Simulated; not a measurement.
# BiSb3O2: what a guessed cell relaxes into

The task: take a trial cell of BiSb3O2 to zero force and stress.

Method: DFT PBE, scalar-relativistic, plane waves, PAW.

## (1) Starting point

Symmetry: Fd-3m, No. 227, cubic system. The conventional cell has a = 10.819 Å, b = 10.819 Å, c = 10.819 Å, α = 90.00°, β = 90.00°, γ = 90.00°. Around Sb (site symmetry -3m) lie 2 Bi at 2.34 Å. Sb (site symmetry -43m) has 4 O at 2.34 Å as nearest neighbours. Around Bi (site symmetry -43m) lie 4 Sb at 2.34 Å. O (site symmetry -3m) has 2 Sb at 2.34 Å as nearest neighbours.

Coordinates:

```cif
data_structure
_symmetry_space_group_name_H-M 'Fd-3m:1'
_symmetry_Int_Tables_number 227
_cell_length_a 10.8189
_cell_length_b 10.8189
_cell_length_c 10.8189
_cell_angle_alpha 90.000
_cell_angle_beta 90.000
_cell_angle_gamma 90.000
_cell_volume 1266.33
loop_
_atom_site_label
_atom_site_type_symbol
_atom_site_symmetry_multiplicity
_atom_site_Wyckoff_symbol
_atom_site_fract_x
_atom_site_fract_y
_atom_site_fract_z
_atom_site_occupancy
Sb1 Sb 16 d 0.12500 0.62500 0.12500 1
Sb2 Sb 8 a 0.50000 0.00000 0.50000 1
Bi1 Bi 8 b 0.00000 0.00000 0.50000 1
O1 O 16 c 0.12500 0.12500 0.12500 1
```

Recipe of the guess: random cell by space group and Wyckoff sites (Fd-3m, No. 227). The dimensions are guesses.

## (2) The guess as it stands, on a coarse mesh

Input file input.yaml:

```yaml
crystal:
  lattice:
    - [0.0, 5.40944549, 5.40944549]
    - [5.40944549, 0.0, 5.40944549]
    - [5.40944549, 5.40944549, 0.0]
  atoms:
    - { symbol: Sb, position: [0.125, 0.125, 0.125] }
    - { symbol: Sb, position: [0.125, 0.125, 0.625] }
    - { symbol: Sb, position: [0.125, 0.625, 0.125] }
    - { symbol: Sb, position: [0.625, 0.125, 0.125] }
    - { symbol: Sb, position: [0.5, 0.5, 0.5] }
    - { symbol: Sb, position: [0.75, 0.75, 0.75] }
    - { symbol: Bi, position: [0.0, 0.0, 0.0] }
    - { symbol: Bi, position: [0.25, 0.25, 0.25] }
    - { symbol: O, position: [0.625, 0.625, 0.625] }
    - { symbol: O, position: [0.625, 0.625, 0.125] }
    - { symbol: O, position: [0.625, 0.125, 0.625] }
    - { symbol: O, position: [0.125, 0.625, 0.625] }
basis:
  ecutwfc: 420
kpoints:
  mp_grid: { grid: [4, 4, 4] }
hamiltonian:
  xc: pbe
scf:
  occupations: { method: gaussian, width: 0.1 }
  lower_state_search: "off"
output:
  forces: true
  stress: true
  eigenvalues: true
```

Run with:

```console
dft run input.yaml --threads 1 --pin off --max-ram 2560MiB --backend cpu --events-out ev --progress --plain --runs-dir out
```

Standard output (excerpt; [...] marks lines left out):

```text
[...]
SCF converged after 7 iterations
Free energy (F): -65938.719447 eV
[...]
E sigma→0 (E₀):  -65938.701463 eV
Entropy (-TS):   -0.035967 eV (-2.997 meV/atom)
Fermi energy:    7.331310 eV
[...]
--- Forces (eV/Å), atoms counted from 1 ---
  atom   1  Sb     0.00000000    -0.00000000    -0.00000000
  atom   2  Sb     0.00000000    -0.00000000     0.00000000
  atom   3  Sb     0.00000000    -0.00000000    -0.00000000
  atom   4  Sb     0.00000000     0.00000000     0.00000000
  atom   5  Sb    -0.00000000    -0.00000000     0.00000000
  atom   6  Sb    -0.00000000    -0.00000000     0.00000000
  atom   7  Bi     0.00000000    -0.00000000     0.00000000
  atom   8  Bi     0.00000000    -0.00000000     0.00000000
[...]
--- Stress (GPa, compression-positive) ---
       23.834273       0.000000       0.000000
        0.000000      23.834273       0.000000
        0.000000      -0.000000      23.834273
  P = ⅓ Tr σ = 23.8343 GPa (238.343 kbar)
--- Band table (eV; the first three rows and the last of 8) ---
[...]
```

Wall time 14 s (1 thread of Intel Xeon Platinum 8488C (Sapphire Rapids), shared host); peak memory 0.72 GiB.

Read-out: pressure 23.8 GPa, largest force 0.00 eV/Å, gap on this mesh none (metal). A guess like this is first relaxed loosely on the coarse mesh.

[end of part 1 of 3]
